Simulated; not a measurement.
# WO3: the cost of one run

Method: DFT LDA, scalar-relativistic, plane waves, PAW.

### Step 1. Starting point

It takes space group Pm-3m (No. 221, cubic). Conventional cell: a = 3.777 Å, b = 3.777 Å, c = 3.777 Å, α = 90.00°, β = 90.00°, γ = 90.00°. Around W (site symmetry m-3m) lie 6 O at 1.89 Å. O (site symmetry 4/mmm) has 2 W at 1.89 Å as nearest neighbours.

As a file:

```cif
data_structure
_symmetry_space_group_name_H-M 'Pm-3m'
_symmetry_Int_Tables_number 221
_cell_length_a 3.7766
_cell_length_b 3.7766
_cell_length_c 3.7766
_cell_angle_alpha 90.000
_cell_angle_beta 90.000
_cell_angle_gamma 90.000
_cell_volume 53.86
loop_
_atom_site_label
_atom_site_type_symbol
_atom_site_symmetry_multiplicity
_atom_site_Wyckoff_symbol
_atom_site_fract_x
_atom_site_fract_y
_atom_site_fract_z
_atom_site_occupancy
W1 W 1 a 0.00000 0.00000 0.00000 1
O1 O 3 d 0.00000 0.00000 0.50000 1
```

It goes back to an entry of the Materials Project, which need not be the stable form.

This cell was relaxed beforehand with the same method: volume 13.47 Å³/atom, gap on the mesh 0.57 eV.

### Step 2. What is varied

The energy is mapped over two homogeneous strains (x along [1 0 0], y along [0 1 0], z along [0 0 1] of the conventional cell).

- engineering shear strain xy: 7 values from −22.0 to 22.0 %
- normal strain along z: 7 values from −4.00 to 4.00 %

Nothing else is relaxed (symmetry fixes all fractional coordinates). Energies count from the relaxed crystal. Points are written as (first, second).

### Step 3. Point (−22.0 %, −4.00 %)

Contents of input.yaml:

```yaml
crystal:
  lattice:
    - [3.7766103528, -0.4154271388, 0.0]
    - [-0.4154271388, 3.7766103528, 0.0]
    - [0.0, 0.0, 3.6255459387]
  atoms:
    - { symbol: W, position: [0.0, 0.0, 0.0] }
    - { symbol: O, position: [0.0, 0.0, 0.5] }
    - { symbol: O, position: [0.0, 0.5, 0.0] }
    - { symbol: O, position: [0.5, 0.0, 0.0] }
basis:
  ecutwfc: 520.0
kpoints:
  mp_grid: { grid: [10, 10, 10] }
hamiltonian:
  xc: lda
  pseudopotentials: { kind: paw, paw: { folder: soft_1 } }
scf:
  occupations: { method: gaussian, width: 0.05 }
output:
  forces: true
  stress: true
  eigenvalues: true
```

Run with:

```sh
$ dft run input.yaml --threads 1 --pin off --max-ram 2048MiB --backend cpu --events-out ev --progress --plain --runs-dir out
```

What time and memory should one allow on 1 thread of Arm Neoverse N1, shared host?

About 34 s, with a peak of 0.45 GiB.
